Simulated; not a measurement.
Consider vertical energies of changing the electron count of CH4N2Se, SMILES N=C(N)[SeH] (unnamed code through its Python package).

`ch4n2se.py`
```python
"""Vertical ionisation energy and electron affinity of CH4N2Se."""

import dft
from ase import Atoms


def energy(molecule, charge=0, unpaired=0):
    calc = molecule.calculation().basis(gaussian="def2-SVPD").functional("cam_b3lyp")
    if charge:
        calc = calc.charge(charge)
    if unpaired:
        calc = calc.spin("collinear", total=unpaired)
    report = calc.run(threads=1, backend="cpu").report
    if report["published_state_doubts"]:
        print("  doubts:", report["published_state_doubts"])
    return report["free_energy_ev"]

atoms = Atoms(["N", "C", "N", "Se", "H", "H", "H", "H"], positions=[
    (-0.688, 1.084, -0.6288),
    (-0.2525, 0.1164, 0.0024),
    (0.6586, 0.3325, 1.0399),
    (-0.7121, -1.6575, -0.4554),
    (-1.4237, 0.988, -1.431),
    (0.9924, 1.313, 1.3103),
    (1.1153, -0.4792, 1.5792),
    (0.402, -1.7542, -1.4724),
])
system = dft.Crystal.molecule_from_ase(atoms)

# total-energy differences at one geometry
parent = energy(system, 0, 0)
cation = energy(system, 1, 1)
print(f"E(N)   = {parent:.5f} eV")
print(f"E(N-1) = {cation:.5f} eV  (1 unpaired)")
print(f"vertical ionisation energy {cation - parent:.3f} eV")
anion = energy(system, -1, 1)
print(f"E(N+1) = {anion:.5f} eV  (1 unpaired)")
print(f"vertical electron affinity {parent - anion:.3f} eV" + ("" if anion < parent else " (unbound in this basis)"))
print(f"fundamental gap IP - EA = {cation + anion - 2 * parent:.3f} eV")
```

What does it cost to change the electron count at this fixed geometry?

At this unrelaxed geometry removing an electron costs 8.93 eV and an added one is unbound in this basis (by 1.02 eV).

The run itself:

```console
$ python ch4n2se.py
E(N)   = -69421.73858 eV
E(N-1) = -69412.80626 eV  (1 unpaired)
vertical ionisation energy 8.932 eV
E(N+1) = -69420.71912 eV  (1 unpaired)
vertical electron affinity -1.019 eV (unbound in this basis)
fundamental gap IP - EA = 9.952 eV
```

Total energies depend on the basis set; only differences at equal settings carry meaning. The geometry is a force-field or estimated start, not a minimum of this method, and the basis set is short of its limit. All parts are taken at fixed geometry, without zero-point energy. At an unrelaxed start these energies can be a whole eV from those at the minimum, and a small affinity can change sign. A negative electron affinity means that the anion is unbound here; its size hangs on the basis and tends to about zero as the basis grows, and so does its part in any gap built on it. Finished in 69 s on 1 thread of Arm Neoverse V1, on a shared host, peak memory 0.77 GiB.

(Lines on the test bed's own set-up are left out of the output.)
